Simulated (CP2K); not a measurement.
**GFN1-xTB run of MoHSF5 (Mo(SH)F5)**

Aim: the vertical singlet–triplet gap of MoHSF5 (Mo(SH)F5) at GFN1-xTB, from 2 runs. 

The calculation is run with CP2K 2026.2.

1 further run of the same task is left out (set aside as unsound or not needed).

### 1 The molecule

MoHSF5: 8 atoms, total charge 0, spin state singlet. SMILES: `[F][Mo]([F])([F])([F])([F])[SH]`. The shape comes from GFN2-xTB, which is rough for such elements, and wasn't checked as a minimum. This is one conformer, not always the lowest.

Bond lengths: Mo1–S2 2.356 Å, Mo1–F4 1.830 Å, Mo1–F5 1.734 Å, Mo1–F6 1.749 Å, Mo1–F7 1.738 Å, Mo1–F8 1.751 Å, S2–H3 1.331 Å. Some angles: S2–Mo1–F4 174.5°, S2–Mo1–F5 90.9°, S2–Mo1–F6 90.2°, S2–Mo1–F7 92.2°, S2–Mo1–F8 90.8°, F4–Mo1–F5 93.2°, F4–Mo1–F6 85.7°, F4–Mo1–F7 91.6°, F4–Mo1–F8 85.5°, F5–Mo1–F6 178.7°.

### 2 The energy at GFN1-xTB

gas.inp

```
&force_eval
  method QS
  &dft
    &qs
      method XTB
      eps_default 1.0E-10
      &xtb
        gfn_type 1
        check_atomic_charges F
      &end xtb
    &end qs
    &poisson
      periodic NONE
      poisson_solver ANALYTIC
    &end poisson
    &scf
      scf_guess ATOMIC
      eps_scf 1.0E-06
      max_scf 40
      &ot
        minimizer DIIS
        preconditioner FULL_ALL
      &end ot
      &outer_scf
        eps_scf 1.0E-06
        max_scf 10
      &end outer_scf
    &end scf
    &print
      &moments
        periodic F
        reference COM
        max_moment 1
      &end moments
      &mo_cubes
        nlumo 1
        nhomo -1
        write_cube F
      &end mo_cubes
      &hirshfeld OFF
      &end hirshfeld
    &end print
  &end dft
  &subsys
    &cell
      abc 15.5 15.5 16.5
      periodic NONE
    &end cell
    &coord
      SCALED T
      Mo   0.50049677   0.50040839   0.47543061
      S    0.49827742   0.49744000   0.61815000
      H    0.43513161   0.44214839   0.63517000
      F    0.49384129   0.49509742   0.36483000
      F    0.61235097   0.50211484   0.47538455
      F    0.38764903   0.50004452   0.47343485
      F    0.50339484   0.61249935   0.47350879
      F    0.49908710   0.38750065   0.47189061
    &end coord
  &end subsys
&end force_eval
&global
  project_name gas
  run_type ENERGY
  print_level MEDIUM
&end global
```

Started as:

```
$ OMP_NUM_THREADS=1 cp2k.psmp gas.inp > gas.out
```

Output:

```text
CP2K| version string:                                       CP2K version 2026.2
[...]
 GLOBAL| Method name                                                        CP2K
[...]
 GLOBAL| Run type                                                         ENERGY
[...]
                             - Atoms:                                          8
[...]
                             - Spherical basis functions:                     40
[...]
 Number of electrons:                                                         48
[...]
     1 OT DIIS     0.15E+00    0.0     0.11196008       -31.8099899475 -3.18E+01
[...]
    16 OT DIIS     0.15E+00    0.0     0.00000040       -32.2857361370 -2.04E-11
  *** SCF run converged in    16 steps ***
[...]
 TB_DIPOLE| Moment [Debye]         -0.50587992      -0.45209153       2.55766887
 TB_DIPOLE| Derivative [a.u.]       0.00000000       0.00000000       0.00000000
[...]
 ENERGY| Total FORCE_EVAL ( QS ) energy [hartree]            -32.285736136958512
[...]
```

Run time: 0.34 s. Hardware: 1 thread of Arm Neoverse V2, shared host.

### 3 The triplet

run.inp

```
&GLOBAL
 PROJECT run
 RUN_TYPE ENERGY
 PRINT_LEVEL MEDIUM
&END GLOBAL

&FORCE_EVAL
 METHOD QUICKSTEP
 &DFT
  CHARGE 0
  MULTIPLICITY 3
  SPIN_POLARIZED T
  &QS
   METHOD XTB
   EPS_DEFAULT 1.0E-10
   &XTB
    GFN_TYPE 1
    CHECK_ATOMIC_CHARGES F
   &END XTB
  &END QS
  &POISSON
   PERIODIC NONE
   POISSON_SOLVER ANALYTIC
  &END POISSON
  &SCF
   SCF_GUESS ATOMIC
   EPS_SCF 1.0E-06
   MAX_SCF 40
   &OT ON
    MINIMIZER CG
    PRECONDITIONER FULL_ALL
   &END OT
   &OUTER_SCF
    EPS_SCF 1.0E-06
    MAX_SCF 8
   &END OUTER_SCF
  &END SCF
  &PRINT
   &MOMENTS
    PERIODIC F
    REFERENCE COM
    MAX_MOMENT 1
   &END MOMENTS
   &MO_CUBES
    NLUMO 5
    NHOMO -1
    WRITE_CUBE F
   &END MO_CUBES
   &HIRSHFELD OFF
   &END HIRSHFELD
  &END PRINT
 &END DFT
 &SUBSYS
  # vacuum box
  &CELL
   ABC [angstrom] 15.5 15.5 16.5
   PERIODIC NONE
  &END CELL
  &COORD
   SCALED T
   Mo   0.50049677   0.50040839   0.47543061
   S    0.49827742   0.49744000   0.61815000
   H    0.43513161   0.44214839   0.63517000
   F    0.49384129   0.49509742   0.36483000
   F    0.61235097   0.50211484   0.47538455
   F    0.38764903   0.50004452   0.47343485
   F    0.50339484   0.61249935   0.47350879
   F    0.49908710   0.38750065   0.47189061
  &END COORD
 &END SUBSYS
&END FORCE_EVAL
```

Started as:

```
$ OMP_NUM_THREADS=1 cp2k.psmp -i run.inp -o run.out
```

Output:

```text
CP2K| version string:                                       CP2K version 2026.2
[...]
 GLOBAL| Method name                                                        CP2K
[...]
 GLOBAL| Run type                                                         ENERGY
[...]
                             - Atoms:                                          8
[...]
                             - Spherical basis functions:                     40
[...]
 Number of electrons:                                                         25
[...]
     1 OT CG       0.15E+00    0.0     0.04341104       -31.7734364120 -3.18E+01
[...]
    38 OT CG       0.23E+00    0.0     0.00000080       -32.1329000375 -3.15E-10
  *** SCF run converged in    38 steps ***
[...]
 TB_DIPOLE| Moment [Debye]         -0.54923027      -0.81686067       5.38449071
 TB_DIPOLE| Derivative [a.u.]       0.00000000       0.00000000       0.00000000
[...]
 ENERGY| Total FORCE_EVAL ( QS ) energy [hartree]            -32.132900037506097
[...]
```

Run time: 1.4 s. Hardware: 1 thread of Arm Neoverse V2, shared host.

### 4 Summary of results

At GFN1-xTB:

| quantity | value |
| --- | --- |
| singlet: total energy | -32.28574 Eh |
| singlet: dipole moment (from atomic charges alone) | 2.65 D |
| singlet: HOMO energy | -12.32 eV |
| singlet: dispersion energy | -8.12 kJ/mol |
| triplet: total energy | -32.13290 Eh |
| triplet: dipole moment (from atomic charges alone) | 5.47 D |
| triplet: HOMO energy (highest over α and β) | -8.88 eV |
| triplet: dispersion energy | -8.12 kJ/mol |
| vertical energy of the triplet above the singlet | 4.159 eV |

**Reading.** The method runs without spin polarisation, so open shells lack the exchange term that lowers high spin: such gaps come out too high and can have the wrong sign. At this shape the triplet lies 4.16 eV (96 kcal/mol) above the singlet. The dipole (singlet) comes from point charges on the atoms alone, without atomic dipoles, so it is partial. The dipole (triplet) comes from point charges on the atoms alone, without atomic dipoles, so it is partial.
